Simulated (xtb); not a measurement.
# triplet C3H11NSi2: GFN2-xTB

Aim: energy and forces of triplet C3H11NSi2. 

The results are computed with xtb 6.7.1.

11 further runs of the same task are left out: 11 set aside as unsound or not needed.

**1. The system as given**

C3H11NSi2: 17 atoms, total charge 0, spin state triplet. As SMILES of the parent species, `N[SiH]1CCC[SiH2]1`. The coordinates come from a GFN2-xTB relaxation. This is one conformer, not always the lowest. That shape belongs to the parent species and isn't relaxed for this state.

Some bond lengths: N1–Si2 1.730 Å, Si2–C3 1.927 Å, C3–C4 1.531 Å, C4–C5 1.531 Å, Si2–Si6 2.307 Å, C5–Si6 1.916 Å, N1–H7 1.007 Å, N1–H8 1.008 Å, Si2–H9 1.468 Å, C3–H10 1.092 Å, C3–H11 1.092 Å, C4–H12 1.095 Å, C4–H13 1.095 Å, C5–H14 1.090 Å, C5–H15 1.092 Å, Si6–H16 1.472 Å. Some angles: N1–Si2–C3 116.7°, N1–Si2–Si6 111.9°, C3–Si2–Si6 93.5°, Si2–C3–C4 109.2°, C3–C4–C5 111.5°, C4–C5–Si6 109.0°, Si2–Si6–C5 93.2°, N1–Si2–H9 102.8°, C3–Si2–H9 109.0°, Si6–Si2–H9 123.7°.

**2. Energy and forces at GFN2-xTB**

xtb.inp reads:

```
$chrg 0
$spin 2
$end
```

coord reads:

```
$coord
     -0.270552089263     -4.804949925302     -1.222501624543  n
      1.211862466461     -2.345169017922      0.340112907910  si
      1.998309787747      0.612214572595     -1.634499714234  c
     -0.186591557546      2.497613224395     -1.431410847620  c
     -0.919143889757      2.981080756120      1.325170444894  c
     -1.530432496551     -0.191296975596      2.957799330264  si
     -2.059366838833     -4.585363749621     -1.832958751842  h
      0.715110160081     -5.826252409356     -2.492926703606  h
      3.577289348439     -3.505385269397      1.209349130716  h
      3.713085067755      1.505658187057     -0.914306190878  h
      2.354466470455      0.182831002558     -3.620356206819  h
     -1.828291128314      1.745993555587     -2.441620639323  h
      0.325958859237      4.280135185971     -2.349345312657  h
     -2.539262788182      4.252280622894      1.398076078782  h
      0.635439306667      3.959221895487      2.267104431714  h
     -4.242567430614     -0.784784362296      2.781280012963  h
     -0.955332145043      0.026153809565      5.661014757019  h
$end
```

The run is started by

```bash
$ xtb -I xtb.inp --grad -- coord > out.txt 2> xtb.err
```

Standard output:

```text
* xtb version 6.7.1
[...]
          :  # basis functions                  47          :
[...]
          :  # electrons                        36          :
[...]
          :  Hamiltonian                  GFN2-xTB          :
[...]
          :  net charge                          0          :
          :  unpaired electrons                  2          :
[...]
   *** convergence criteria satisfied after 17 iterations ***
[...]
         ::                     SUMMARY                     ::
         :::::::::::::::::::::::::::::::::::::::::::::::::::::
         :: total energy             -18.251574980701 Eh    ::
         :: gradient norm              0.045938368384 Eh/a0 ::
         :: HOMO-LUMO gap              0.666425122061 eV    ::
         ::.................................................::
         :: SCC energy               -18.485343680122 Eh    ::
         :: -> isotropic ES            0.027624978434 Eh    ::
         :: -> anisotropic ES          0.006253541503 Eh    ::
         :: -> anisotropic XC         -0.004189791132 Eh    ::
         :: -> dispersion             -0.012643766860 Eh    ::
         :: repulsion energy           0.233768699421 Eh    ::
         :: add. restraining           0.000000000000 Eh    ::
         :: total charge              -0.000000000344 e     ::
         :::::::::::::::::::::::::::::::::::::::::::::::::::::
[...]
        19        1.0000           -0.1831731              -4.9844 (HOMO)
        20        0.0000           -0.1586825              -4.3180 (LUMO)
[...]
     #   Z          covCN         q      C6AA      α(0)
     1   7 n        2.541    -0.418    30.924     8.259
     2  14 si       3.575     0.370   101.790    19.402
     3   6 c        3.696    -0.138    23.344     6.911
     4   6 c        3.844    -0.059    21.604     6.612
     5   6 c        3.699    -0.145    23.479     6.930
     6  14 si       3.676     0.331   101.585    19.312
     7   1 h        0.861     0.148     1.412     1.861
     8   1 h        0.861     0.146     1.431     1.874
     9   1 h        0.917    -0.085     5.078     3.524
    10   1 h        0.924     0.013     2.837     2.634
    11   1 h        0.924     0.002     3.015     2.715
    12   1 h        0.924     0.017     2.783     2.609
    13   1 h        0.924     0.025     2.661     2.551
    14   1 h        0.924    -0.004     3.130     2.767
[...]
     #   Z sym  total        # sym  WBO       # sym  WBO       # sym  WBO
 ---------------------------------------------------------------------------
     1   7 n    3.189 --     2 si   1.125     7 h    0.958     8 h    0.957
     2  14 si   3.777 --     1 n    1.125     6 si   0.946     9 h    0.864
                             3 c    0.735
     3   6 c    3.963 --     4 c    1.036    10 h    0.995    11 h    0.993
                             2 si   0.735
     4   6 c    3.997 --     5 c    1.037     3 c    1.036    12 h    0.982
                            13 h    0.956
     5   6 c    3.965 --     4 c    1.037    15 h    0.996    14 h    0.995
                             6 si   0.773
     6  14 si   3.606 --     2 si   0.946    16 h    0.878    17 h    0.875
                             5 c    0.773
     7   1 h    0.978 --     1 n    0.958
     8   1 h    0.978 --     1 n    0.957
[...]
molecular dipole:
                 x           y           z       tot (Debye)
 q only:       -0.023      -0.590      -0.013
   full:       -0.093      -0.125      -0.545       1.440
molecular quadrupole (traceless):
[...]
          | TOTAL ENERGY              -18.251574980701 Eh   |
          | GRADIENT NORM               0.045938368384 Eh/α |
          | HOMO-LUMO GAP               0.666425122061 eV   |
           -------------------------------------------------
[...]
```

Standard error:

```text
normal termination of xtb
```

It took 0.058 s on 1 thread of Intel Xeon Platinum 8259CL at 2.50GHz (Skylake/Cascade Lake), shared host.

**3. Outcome**

Level: GFN2-xTB.

```
                      quantity          value
                  total energy   -18.25157 Eh
                 dipole moment         1.44 D
   HOMO energy (partly filled)       -4.98 eV
                   LUMO energy       -4.32 eV
             dispersion energy  -33.20 kJ/mol
      largest force on an atom     1.060 eV/Å
mean polarisability (D4 model)     98.1 bohr³
```
